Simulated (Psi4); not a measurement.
# Be2H4 ((HBe-mu-H)2) at TPSS/6-31G(d) (spherical functions, sweep point 5)

What is the vertical singlet–triplet gap of Be2H4 ((HBe-mu-H)2) at TPSS/6-31G* (spherical functions, sweep point 5)? 

Program for the calculation: Psi4 1.11.

10 further runs of the same task are left out: 3 that didn't finish, 7 set aside as unsound or not needed.

**1. The structure to begin with**

The species is Be2H4 (6 atoms), meant as a singlet with charge 0. Geometry: a GFN2-xTB relaxation, a rough one for these elements and not checked as a minimum.

Bond lengths: Be1–H2 1.292 Å, Be1–H3 1.475 Å, H3–Be4 1.481 Å, Be4–H5 1.293 Å, Be1–H6 1.483 Å, Be4–H6 1.475 Å. Angles: Be1–H3–Be4 87.5°, Be1–H6–Be4 87.4°, H2–Be1–H3 134.0°, H2–Be1–H6 133.5°, H3–Be1–H6 92.5°, H3–Be4–H5 133.5°, H3–Be4–H6 92.6°, H5–Be4–H6 133.9°.

**2. The energy at TPSS/6-31G(d) (spherical functions, sweep point 5)**

calc.dat

```
memory 1600 MB

molecule {
  Be    -0.467270     0.905320     0.084100
  H     -1.048410     2.053320     0.200840
  H     -0.946290    -0.489430     0.077920
  Be     0.466060    -0.904900    -0.086820
  H      1.050010    -2.053650    -0.189130
  H      0.945900     0.489340    -0.086910
  symmetry c1
}

set basis 6-31G*
set puream true
set scf_type pk
set dft_radial_points 75
set dft_spherical_points 302

energy('tpss')
```

Launch:

```console
$ psi4 calc.dat calc.out -n 1
```

calc.out:

```text
Psi4 1.11 release

   => Loading Basis Set <=

    Name: 6-31G*
    Role: ORBITAL
    Keyword: BASIS

         ---------------------------------------------------------
                                   SCF
                              RKS Reference
                        1 Threads,   1525 MiB Core
         ---------------------------------------------------------

  ==> Geometry <==

    Molecular point group: c1
    Full point group: C1

    Geometry (in Angstrom), charge = 0, multiplicity = 1:

       Center              X                  Y                   Z               Mass
    ------------   -----------------  -----------------  -----------------  -----------------
         BE          -0.466830871428     0.905167575207     0.085087131996     9.012183065000
         H           -1.047970871428     2.053167575207     0.201827131996     1.007825032230
         H           -0.945850871428    -0.489582424793     0.078907131996     1.007825032230
         BE           0.466499128572    -0.905052424793    -0.085832868004     9.012183065000
         H            1.050449128572    -2.053802424793    -0.188142868004     1.007825032230
         H            0.946339128572     0.489187575207    -0.085922868004     1.007825032230

  Running in c1 symmetry.

  Rotational constants: A =      7.32680  B =      0.56917  C =      0.52814 [cm^-1]
  Rotational constants: A = 219651.94786  B =  17063.16719  C =  15833.32921 [MHz]
  Nuclear repulsion =   15.606801799951471

  Charge       = 0
  Multiplicity = 1
  Electrons    = 12
  Nalpha       = 6
  Nbeta        = 6

  ==> Algorithm <==

  SCF Algorithm Type is PK.
  DIIS enabled.
  MOM disabled.
  Fractional occupation disabled.
  Guess Type is SAD.
  Energy threshold   = 1.00e-06
  Density threshold  = 1.00e-06
  Integral threshold = 1.00e-12

  ==> Primary Basis <==

  Basis Set: 6-31G*
    Blend: 6-31G*
    Number of shells: 20
    Number of basis functions: 36
    Number of Cartesian functions: 38
    Spherical Harmonics?: true
    Max angular momentum: 2

  ==> DFT Potential <==

   => LibXC <=

    Version 7.1.2

   => Composite Functional: TPSS <=

    TPSS Meta-GGA XC Functional

    Deriv               =              1
    GGA                 =           TRUE
    Meta                =           TRUE

    Exchange Hybrid     =          FALSE
    MP2 Hybrid          =          FALSE

   => Exchange Functionals <=

    1.0000   XC_MGGA_X_TPSS

   => Correlation Functionals <=

    1.0000   XC_MGGA_C_TPSS

   => LibXC Density Thresholds  <==

    XC_MGGA_C_TPSS:  1.00E-15
    XC_MGGA_X_TPSS:  1.00E-15

   => Molecular Quadrature <=

    Radial Scheme          =       TREUTLER
    Pruning Scheme         =           NONE
    Nuclear Scheme         =       TREUTLER

    Blocking Scheme        =         OCTREE
    BS radius alpha        =              1
    Pruning alpha          =              1
    Radial Points          =             75
    Spherical Points       =            302
    Total Points           =         129508
    Total Blocks           =           1006
    Max Points             =            256
    Max Functions          =             36
    Weights Tolerance      =       1.00E-15

  ==> Integral Setup <==

  Using in-core PK algorithm.
   Calculation information:
      Number of atoms:                   6
      Number of AO shells:              20
      Number of primitives:             46
      Number of atomic orbitals:        38
      Number of basis functions:        36

      Integral cutoff                 1.00e-12
      Number of threads:                 1

  Performing in-core PK
  Using 444222 doubles for integral storage.
  We computed 22061 shell quartets total.
  Whereas there are 22155 unique shell quartets.

  ==> DiskJK: Disk-Based J/K Matrices <==

    J tasked:                  Yes
    K tasked:                   No
    wK tasked:                  No
    Memory [MiB]:              805
    Schwarz Cutoff:          1E-12

  Cached 100.0% of DFT collocation blocks in 0.331 [GiB].

  Minimum eigenvalue in the overlap matrix is 4.1793549827E-03.
  Reciprocal condition number of the overlap matrix is 8.3145720596E-04.
    Using symmetric orthogonalization.

  ==> Pre-Iterations <==

  SCF Guess: Superposition of Atomic Densities via on-the-fly atomic UHF (no occupation information).

   -------------------------
    Irrep   Nso     Nmo
   -------------------------
     A         36      36
   -------------------------
    Total      36      36
   -------------------------

  ==> Iterations <==

                        Total Energy        Delta E     RMS |[F,P]|

   @RKS iter SAD:   -31.33732073547164   -3.13373e+01   0.00000e+00
   @RKS iter   1:   -31.85146680971713   -5.14146e-01   5.04639e-03 ADIIS/DIIS
   @RKS iter   2:   -31.88312195804014   -3.16551e-02   1.55130e-03 ADIIS/DIIS
   @RKS iter   3:   -31.88674778747712   -3.62583e-03   1.13914e-04 ADIIS/DIIS
   @RKS iter   4:   -31.88676446709584   -1.66796e-05   1.27177e-05 DIIS
   @RKS iter   5:   -31.88676464365351   -1.76558e-07   1.26977e-06 DIIS
   @RKS iter   6:   -31.88676464558765   -1.93414e-09   2.64637e-07 DIIS
  Energy and wave function converged.

  ==> Post-Iterations <==

   Electrons on quadrature grid:
      Ntotal   =   12.0000047650 ; deviation = 4.765e-06

    Orbital Energies [Eh]
    ---------------------

    Doubly Occupied:

       1A     -3.905779     2A     -3.905387     3A     -0.442810
       4A     -0.315045     5A     -0.294236     6A     -0.282034

    Virtual:

       7A     -0.099620     8A     -0.003789     9A      0.017597
      10A      0.062637    11A      0.106566    12A      0.120043
      13A      0.134880    14A      0.158629    15A      0.225666
      16A      0.267284    17A      0.310387    18A      0.314646
      19A      0.325721    20A      0.401071    21A      0.444851
      22A      0.673325    23A      0.699635    24A      0.743763
      25A      0.772588    26A      0.810344    27A      0.891705
      28A      0.897174    29A      0.928110    30A      1.061495
      31A      1.067025    32A      1.109002    33A      1.173963
      34A      1.398958    35A      1.545013    36A      1.921765

    Final Occupation by Irrep:
              A
    DOCC [     6 ]
    NA   [     6 ]
    NB   [     6 ]

  @RKS Final Energy:   -31.88676464558765

   => Energetics <=

    Nuclear Repulsion Energy =             15.6068017999514712
    One-Electron Energy =                 -71.6856516909738843
    Two-Electron Energy =                  31.4664096856216773
    DFT Exchange-Correlation Energy =      -7.2743244401869163
    Empirical Dispersion Energy =           0.0000000000000000
    VV10 Nonlocal Energy =                  0.0000000000000000
    Total Energy =                        -31.8867646455876539

Computation Completed

Properties will be evaluated at   0.000000,   0.000000,   0.000000 [a0]

Properties computed using the SCF density matrix

 Multipole Moments:

 ------------------------------------------------------------------------------------
     Multipole            Electronic (a.u.)      Nuclear  (a.u.)        Total (a.u.)
 ------------------------------------------------------------------------------------

 L = 1.  Multiply by 2.5417464519 to convert [e a0] to [Debye]
 Dipole X            :         -0.0059727            0.0030983           -0.0028744
 Dipole Y            :          0.0025671           -0.0010754            0.0014916
 Dipole Z            :         -0.0156025            0.0069647           -0.0086377
 Magnitude           :                                                    0.0092248

 ------------------------------------------------------------------------------------

	total time  =         16 seconds =       0.27 minutes

    Psi4 run time: 0:00:16.04
```

It took 24 s on 1 thread of Intel Xeon at 2.50GHz (Skylake/Cascade Lake), shared host; peak memory 0.55 GiB.

**3. The triplet**

job.inp

```
memory 1.6 GB

molecule mol {
  0 3
  Be    -0.467270     0.905320     0.084100
  H     -1.048410     2.053320     0.200840
  H     -0.946290    -0.489430     0.077920
  Be     0.466060    -0.904900    -0.086820
  H      1.050010    -2.053650    -0.189130
  H      0.945900     0.489340    -0.086910
  symmetry c1
}

set {
  reference            uks
  puream               true
  scf_type             pk
  dft_radial_points    75
  dft_spherical_points 302
  maxiter              150
}

energy("tpss/6-31G*")
```

Launch:

```console
$ psi4 job.inp job.out -n 1
```

job.out:

```text
[...]
  Running in c1 symmetry.
[...]
  Nuclear repulsion =   15.606801799951471
[...]
  Multiplicity = 3
[...]
  Nalpha       = 7
  Nbeta        = 5
[...]
    Number of basis functions: 36
[...]
   @UKS iter   1:   -31.66334491484595   -3.26024e-01   5.59718e-03 DIIS/ADIIS
[...]
   @UKS iter  21:   -31.71189158307027   -2.91354e-07   8.17649e-07 DIIS
[...]
   @S^2 Observed:                2.004510944E+00
[...]
    Orbital Energies [Eh]
    ---------------------
    Alpha Occupied:
       1A     -3.911842     2A     -3.911496     3A     -0.451189
       4A     -0.366466     5A     -0.354231     6A     -0.320623
       7A     -0.130255
    Alpha Virtual:
       8A     -0.019111     9A     -0.016259    10A      0.028308
      11A      0.086137    12A      0.095157    13A      0.124408
      14A      0.137477    15A      0.205261    16A      0.256040
      17A      0.296250    18A      0.303782    19A      0.307515
      20A      0.373168    21A      0.419826    22A      0.647253
      23A      0.672397    24A      0.728802    25A      0.753103
[...]
  @UKS Final Energy:   -31.71189158307027
   => Energetics <=
    Nuclear Repulsion Energy =             15.6068017999514712
    One-Electron Energy =                 -71.4138436627844158
    Two-Electron Energy =                  31.2580172201560913
    DFT Exchange-Correlation Energy =      -7.1628669403934122
    Empirical Dispersion Energy =           0.0000000000000000
    VV10 Nonlocal Energy =                  0.0000000000000000
    Total Energy =                        -31.7118915830702690
[...]
 Multipole Moments:
 ------------------------------------------------------------------------------------
     Multipole            Electronic (a.u.)      Nuclear  (a.u.)        Total (a.u.)
 ------------------------------------------------------------------------------------
 L = 1.  Multiply by 2.5417464519 to convert [e a0] to [Debye]
 Dipole X            :         -0.0131851            0.0030983           -0.0100869
 Dipole Y            :         -0.0047143           -0.0010754           -0.0057897
 Dipole Z            :         -0.0079243            0.0069647           -0.0009595
 Magnitude           :                                                    0.0116699
[...]
```

Wall time 65 s (1 thread of Intel Xeon at 2.50GHz (Skylake/Cascade Lake), shared host); peak memory 0.55 GiB.

**4. What came out**

Level: TPSS/6-31G* (spherical functions, sweep point 5).

| quantity | value |
| --- | --- |
| singlet: total energy | -31.88676 Eh |
| singlet: dipole moment | 0.02 D |
| singlet: HOMO energy | -7.67 eV |
| singlet: LUMO energy | -2.71 eV |
| singlet: HOMO–LUMO gap | 4.96 eV |
| triplet: total energy | -31.71189 Eh |
| triplet: dipole moment | 0.03 D |
| triplet: HOMO energy (highest over α and β) | -3.54 eV |
| triplet: ⟨S²⟩ | 2.005 |
| vertical energy of the triplet above the singlet | 4.759 eV |

**Reading.** At this shape the triplet lies 4.76 eV (459 kJ/mol) above the singlet.
